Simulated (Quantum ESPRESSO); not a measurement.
# MoSe (P3m1) in Quantum ESPRESSO: convergence with SCF threshold

Aim: find how far SCF threshold must go before the results for MoSe settle, at PBE. This setting moves, with any that are tied to it; all else stays.

Program: Quantum ESPRESSO 7.5. These are calculated values, not measurements. Logs are shortened: lines on timing, memory, paths and dates and some standing lists are left out, and cuts for length are marked.

## 1. The structure

The structure is trigonal, space group P3m1 (No. 156). The conventional cell has a = 3.471 Å, b = 3.471 Å, c = 4.373 Å, α = 90.00°, β = 90.00°, γ = 120.00°. Around Mo (site symmetry 3m) lie 3 Se at 2.04 Å. Se (site symmetry 3m) has 3 Mo at 2.04 Å as nearest neighbours.

The cell was built by a generator and needn't be a form met in nature.

## 2. With SCF threshold 0.001 Ry

pw.in

```
&CONTROL
  calculation = 'scf'
  prefix = 'pwscf'
  outdir = './tmp'
  pseudo_dir = './pseudo'
  tprnfor = .true.
  tstress = .true.
  disk_io = 'nowf'
/
&SYSTEM
  ibrav = 0
  nat = 2
  ntyp = 2
  ecutwfc = 86
  nbnd = 22
  occupations = 'smearing'
  smearing = 'gaussian'
  degauss = 0.00999582
/
&ELECTRONS
  conv_thr = 0.001
  electron_maxstep = 120
  mixing_beta = 0.5
/
ATOMIC_SPECIES
Mo    95.9500 Mo.upf
Se    78.9710 Se.upf
CELL_PARAMETERS angstrom
   3.4706685900    0.0000000000    0.0000000000
  -1.7353343000    3.0056871700    0.0000000000
   0.0000000000    0.0000000000    4.3727953400
ATOMIC_POSITIONS crystal
Mo     0.6666666700    0.3333333300    0.0254445500
Se     0.3333333300    0.6666666700    0.1184304700
K_POINTS automatic
9 9 6 0 0 0
```

Potentials or basis: PseudoDojo 0.5 SR PBE standard.

Run with:

```sh
$ OMP_NUM_THREADS=1 pw.x -in pw.in > pw.out
```

Run time: 34 s. Hardware: 1 thread of Arm Neoverse V2, shared host; peak memory 0.14 GiB.

Results:

| Quantity | Value |
| --- | --- |
| Free energy | -5204.8239 eV |
| Pressure | 71.2 GPa |
| Largest force | 6.108 eV/Å |
| Band gap on the k mesh | none (metal or under the smearing width) |

## 3. With SCF threshold 0.0001 Ry

pw.in: that of step 2 with these lines changed.

```diff
@@ -20,3 +20,3 @@
 &ELECTRONS
-  conv_thr = 0.001
+  conv_thr = 0.0001
   electron_maxstep = 120
```

Potentials or basis: PseudoDojo 0.5 SR PBE standard.

Run with:

```sh
$ OMP_NUM_THREADS=1 pw.x -in pw.in > pw.out
```

Wall time 41 s (1 thread of Arm Neoverse V2, shared host); peak memory 0.14 GiB.

What came out:

| Quantity | Value |
| --- | --- |
| Free energy | -5204.8281 eV |
| Pressure | 70.0 GPa |
| Largest force | 6.194 eV/Å |
| Band gap on the k mesh | none (metal or under the smearing width) |

## 4. With SCF threshold 1e-05 Ry

pw.in: that of step 3 with these lines changed.

```diff
@@ -20,3 +20,3 @@
 &ELECTRONS
-  conv_thr = 0.0001
+  conv_thr = 1d-05
   electron_maxstep = 120
```

Run with:

```sh
$ OMP_NUM_THREADS=1 pw.x -in pw.in > pw.out
```

Run time: 45 s. Hardware: 1 thread of Arm Neoverse V2, shared host; peak memory 0.14 GiB.

Results:

- Free energy: -5204.8282 eV
- Pressure: 69.9 GPa
- Largest force: 6.183 eV/Å
- Band gap on the k mesh: none (metal or under the smearing width)

## 5. With SCF threshold 1e-06 Ry

pw.in: that of step 4 with these lines changed.

```diff
@@ -20,3 +20,3 @@
 &ELECTRONS
-  conv_thr = 1d-05
+  conv_thr = 1d-06
   electron_maxstep = 120
```

Run with:

```sh
$ OMP_NUM_THREADS=1 pw.x -in pw.in > pw.out
```

Run time: 51 s. Hardware: 1 thread of Arm Neoverse V2, shared host; peak memory 0.14 GiB.

Results:

| Property | Result |
| --- | --- |
| Free energy | -5204.8282 eV |
| Pressure | 69.9 GPa |
| Largest force | 6.178 eV/Å |
| Band gap on the k mesh | none (metal or under the smearing width) |

## 6. With SCF threshold 1e-07 Ry

pw.in: that of step 5 with these lines changed.

```diff
@@ -20,3 +20,3 @@
 &ELECTRONS
-  conv_thr = 1d-06
+  conv_thr = 1d-07
   electron_maxstep = 120
```

Potentials or basis: PseudoDojo 0.5 SR PBE standard.

Run with:

```sh
$ OMP_NUM_THREADS=1 pw.x -in pw.in > pw.out
```

Run time: 56 s. Hardware: 1 thread of Arm Neoverse V2, shared host; peak memory 0.14 GiB.

It converged, with:

```
Free energy            : -5204.8282 eV
Pressure               : 69.9 GPa
Largest force          : 6.183 eV/Å
Band gap on the k mesh : none (metal or under the smearing width)
```

## 7. With SCF threshold 1e-08 Ry

pw.in: that of step 6 with these lines changed.

```diff
@@ -20,3 +20,3 @@
 &ELECTRONS
-  conv_thr = 1d-07
+  conv_thr = 1d-08
   electron_maxstep = 120
```

Run with:

```sh
$ OMP_NUM_THREADS=1 pw.x -in pw.in > pw.out
```

It took 62 s on 1 thread of Arm Neoverse V2, shared host; peak memory 0.14 GiB.

The run converged. Its results:

```
Free energy            : -5204.8282 eV
Pressure               : 69.9 GPa
Largest force          : 6.184 eV/Å
Band gap on the k mesh : none (metal or under the smearing width)
```

## 8. With SCF threshold 1e-10 Ry

pw.in: that of step 7 with these lines changed.

```diff
@@ -20,3 +20,3 @@
 &ELECTRONS
-  conv_thr = 1d-08
+  conv_thr = 1d-10
   electron_maxstep = 120
```

Run with:

```sh
$ OMP_NUM_THREADS=1 pw.x -in pw.in > pw.out
```

It took 67 s on 1 thread of Arm Neoverse V2, shared host; peak memory 0.14 GiB.

The run converged. Its results:

| Property | Result |
| --- | --- |
| Free energy | -5204.8282 eV |
| Pressure | 69.9 GPa |
| Largest force | 6.183 eV/Å |
| Band gap on the k mesh | none (metal or under the smearing width) |

## 9. With SCF threshold 1e-12 Ry

pw.in: that of step 8 with these lines changed.

```diff
@@ -20,3 +20,3 @@
 &ELECTRONS
-  conv_thr = 1d-10
+  conv_thr = 1d-12
   electron_maxstep = 120
```

Potentials or basis: PseudoDojo 0.5 SR PBE standard.

Run with:

```sh
$ OMP_NUM_THREADS=1 pw.x -in pw.in > pw.out
```

pw.out:

```text
This program is part of the open-source Quantum ESPRESSO suite
     for quantum simulation of materials; please cite
[... 9 lines left out ...]
     --------------------
     sticks:   dense  smooth     PW     G-vecs:    dense   smooth      PW
     Sum        1027    1027    301                33199    33199    5235

     Using Slab Decomposition

     bravais-lattice index     =            0
     lattice parameter (alat)  =       6.5586  a.u.
     unit-cell volume          =     307.8312 (a.u.)^3
     number of atoms/cell      =            2
     number of atomic types    =            2
     number of electrons       =        30.00
     number of Kohn-Sham states=           22
     kinetic-energy cutoff     =      86.0000  Ry
     charge density cutoff     =     344.0000  Ry
     scf convergence threshold =      1.0E-12
     mixing beta               =       0.5000
     number of iterations used =            8  plain     mixing
     Exchange-correlation= PBE
                           (   1   4   3   4   0   0   0)

     celldm(1)=   6.558613  celldm(2)=   0.000000  celldm(3)=   0.000000
     celldm(4)=   0.000000  celldm(5)=   0.000000  celldm(6)=   0.000000

     crystal axes: (cart. coord. in units of alat)
               a(1) = (   1.000000   0.000000   0.000000 )
               a(2) = (  -0.500000   0.866025   0.000000 )
               a(3) = (   0.000000   0.000000   1.259929 )

     reciprocal axes: (cart. coord. in units 2 pi/alat)
               b(1) = (  1.000000  0.577350 -0.000000 )
               b(2) = (  0.000000  1.154701  0.000000 )
               b(3) = (  0.000000 -0.000000  0.793696 )

     PseudoPot. # 1 for Mo read from file:
     Mo.upf
     Pseudo is Norm-conserving + core correction, Zval = 14.0
     Generated using ONCVPSP code by D. R. Hamann
     Using radial grid of 1640 points,  6 beta functions with:
                l(1) =   0
                l(2) =   0
                l(3) =   1
                l(4) =   1
                l(5) =   2
                l(6) =   2

     PseudoPot. # 2 for Se read from file:
     Se.upf
     Pseudo is Norm-conserving + core correction, Zval = 16.0
     Generated using ONCVPSP code by D. R. Hamann
     Using radial grid of 1214 points,  6 beta functions with:
                l(1) =   0
                l(2) =   0
                l(3) =   1
                l(4) =   1
                l(5) =   2
                l(6) =   2

     atomic species   valence    mass     pseudopotential
     Mo               14.00    95.95000     Mo( 1.00)
     Se               16.00    78.97100     Se( 1.00)

      6 Sym. Ops. (no inversion) found

   Cartesian axes

     site n.     atom                  positions (alat units)
         1        Mo     tau(   1) = (   0.5000000   0.2886751   0.0320583  )
         2        Se     tau(   2) = (  -0.0000000   0.5773503   0.1492140  )

     number of k points=    62  Gaussian smearing, width (Ry)=  0.0100
                       cart. coord. in units 2pi/alat
        k(    1) = (   0.0000000   0.0000000   0.0000000), wk =   0.0041152
        k(    2) = (   0.0000000   0.0000000   0.1322826), wk =   0.0082305
        k(    3) = (   0.0000000   0.0000000   0.2645652), wk =   0.0082305
        k(    4) = (   0.0000000   0.0000000  -0.3968478), wk =   0.0041152
        k(    5) = (   0.0000000   0.1283001   0.0000000), wk =   0.0246914
        k(    6) = (   0.0000000   0.1283001   0.1322826), wk =   0.0246914
[... 54 lines left out ...]
        k(   61) = (  -0.2222222  -0.5132002   0.1322826), wk =   0.0493827
        k(   62) = (  -0.2222222  -0.5132002   0.2645652), wk =   0.0493827

     Dense  grid:    33199 G-vectors     FFT dimensions: (  40,  40,  50)

     Initial potential from superposition of free atoms

     starting charge      29.9985, renormalised to      30.0000
     Starting wfcs are   19 randomized atomic wfcs +    3 random wfcs

     Self-consistent Calculation

     iteration #  1     ecut=    86.00 Ry     beta= 0.50
     Davidson diagonalization with overlap
     ethr =  1.00E-02,  avg # of iterations =  6.1

     Threshold (ethr) on eigenvalues was too large:
     Diagonalizing with lowered threshold

     Davidson diagonalization with overlap
     ethr =  3.50E-04,  avg # of iterations =  2.9

     total energy              =    -382.52486127 Ry
     estimated scf accuracy    <       0.11235718 Ry

     iteration #  2     ecut=    86.00 Ry     beta= 0.50
     Davidson diagonalization with overlap
     ethr =  3.75E-04,  avg # of iterations =  2.6

     total energy              =    -382.54610758 Ry
     estimated scf accuracy    <       0.01075857 Ry

     iteration #  3     ecut=    86.00 Ry     beta= 0.50
     Davidson diagonalization with overlap
     ethr =  3.59E-05,  avg # of iterations =  4.6

     total energy              =    -382.54741692 Ry
     estimated scf accuracy    <       0.00207913 Ry
[... 47 lines left out ...]
     total energy              =    -382.54781488 Ry
     estimated scf accuracy    <          4.9E-11 Ry

     iteration # 11     ecut=    86.00 Ry     beta= 0.50
     Davidson diagonalization with overlap
     ethr =  1.62E-13,  avg # of iterations =  3.1

     total energy              =    -382.54781488 Ry
     estimated scf accuracy    <          3.4E-12 Ry

     iteration # 12     ecut=    86.00 Ry     beta= 0.50
     Davidson diagonalization with overlap
     ethr =  1.00E-13,  avg # of iterations =  1.0

     End of self-consistent calculation

          k = 0.0000 0.0000 0.0000 (  4177 PWs)   bands (ev):

   -48.6838 -37.6325 -37.6325 -37.4912 -37.4829 -37.4829 -23.2321 -23.2321
   -22.6466  -3.9244   5.0817   5.0817   6.8733  10.6940  11.5675  11.5675
    15.9938  18.6242  19.7462  19.7462  23.2406  23.2407

          k = 0.0000 0.0000 0.1323 (  4159 PWs)   bands (ev):

   -48.6838 -37.6325 -37.6325 -37.4912 -37.4829 -37.4829 -23.2321 -23.2321
   -22.6480  -3.9050   5.0864   5.0864   6.6651  11.0238  11.5357  11.5357
    16.0805  18.6081  19.7421  19.7421  22.6786  23.2849

          k = 0.0000 0.0000 0.2646 (  4152 PWs)   bands (ev):

   -48.6837 -37.6325 -37.6325 -37.4911 -37.4829 -37.4829 -23.2319 -23.2319
   -22.6507  -3.8655   5.0958   5.0958   6.3067  11.4735  11.4735  11.6856
    16.3328  18.0814  19.7107  19.7107  22.5741  23.4172
[... 343 lines left out ...]
          k =-0.2222-0.5132 0.1323 (  4138 PWs)   bands (ev):

   -48.6660 -37.6176 -37.5772 -37.5108 -37.4844 -37.4829 -23.5996 -23.4082
   -22.6090  -2.3933   5.8074   6.6750   7.5674   9.8216  11.2452  11.3694
    13.6758  15.0805  17.4343  19.6738  20.4593  22.6067

          k =-0.2222-0.5132 0.2646 (  4137 PWs)   bands (ev):

   -48.6659 -37.6176 -37.5772 -37.5107 -37.4844 -37.4829 -23.5992 -23.4080
   -22.6113  -2.3683   5.7916   6.4984   7.5168   9.8317  11.2577  11.8610
    13.9269  14.9749  16.4282  19.3486  21.2426  23.4466

     the Fermi energy is    11.4374 ev

!    total energy              =    -382.54781488 Ry
     estimated scf accuracy    <          2.2E-13 Ry
     smearing contrib. (-TS)   =      -0.00300023 Ry
     internal energy E=F+TS    =    -382.54481465 Ry

     The total energy is F=E-TS. E is the sum of the following terms:
     one-electron contribution =    -258.83531690 Ry
     hartree contribution      =     137.85191039 Ry
     xc contribution           =     -69.70699809 Ry
     ewald contribution        =    -191.85441004 Ry

     convergence has been achieved in  12 iterations

     Forces acting on atoms (cartesian axes, Ry/au):

     atom    1 type  1   force =     0.00000000    0.00000000   -0.24049842
     atom    2 type  2   force =     0.00000000    0.00000000    0.24049842

     Total force =     0.340116     Total SCF correction =     0.000001

     Computing stress (Cartesian axis) and pressure

          total   stress  (Ry/bohr**3)                   (kbar)     P=      698.95
   0.00705983   0.00000000   0.00000000         1038.54        0.00        0.00
   0.00000000   0.00705983   0.00000000            0.00     1038.54        0.00
   0.00000000   0.00000000   0.00013453            0.00        0.00       19.79

=------------------------------------------------------------------------------=
   JOB DONE.
=------------------------------------------------------------------------------=
```

Wall time 78 s (1 thread of Arm Neoverse V2, shared host); peak memory 0.14 GiB.

What came out:

- Free energy: -5204.8282 eV
- Pressure: 69.9 GPa
- Largest force: 6.183 eV/Å
- Band gap on the k mesh: none (metal or under the smearing width)

## 10. The series at a glance

| SCF threshold | energy less the tightest run, at zero smearing (meV/atom) | pressure (GPa) | largest force (eV/Å) | SCF cycles | CPU time (s) | peak memory (GiB) |
| --- | --- | --- | --- | --- | --- | --- |
| 0.001 Ry | 1.99 | 71.18 | 6.108 | 4 | 34 | 0.14 |
| 0.0001 Ry | 0.03 | 70.03 | 6.194 | 5 | 41 | 0.14 |
| 1e-05 Ry | 0.01 | 69.93 | 6.183 | 6 | 45 | 0.14 |
| 1e-06 Ry | 0.00 | 69.94 | 6.178 | 7 | 51 | 0.14 |
| 1e-07 Ry | 0.00 | 69.90 | 6.183 | 8 | 56 | 0.14 |
| 1e-08 Ry | 0.00 | 69.89 | 6.184 | 9 | 62 | 0.14 |
| 1e-10 Ry | 0.00 | 69.90 | 6.183 | 10 | 67 | 0.14 |
| 1e-12 Ry | 0.00 | 69.90 | 6.183 | 12 | 78 | 0.14 |

Against the tightest run, the energy stays within 1 meV/atom from 0.0001 Ry on; the pressure stays within 0.1 GPa from 1e-05 Ry on; the largest force stays within 0.005 eV/Å from 1e-07 Ry on. The tightest run that finished is the yardstick and may itself not be fully converged.

Caveats: the pressure on the cell as given is tens of GPa; this functional lacks dispersion, which binds the layers, so the pressure and a relaxed spacing across them are unreliable; forces of over 1 eV/Å show positions far from the minimum, so gaps and moduli don't describe the material at rest.
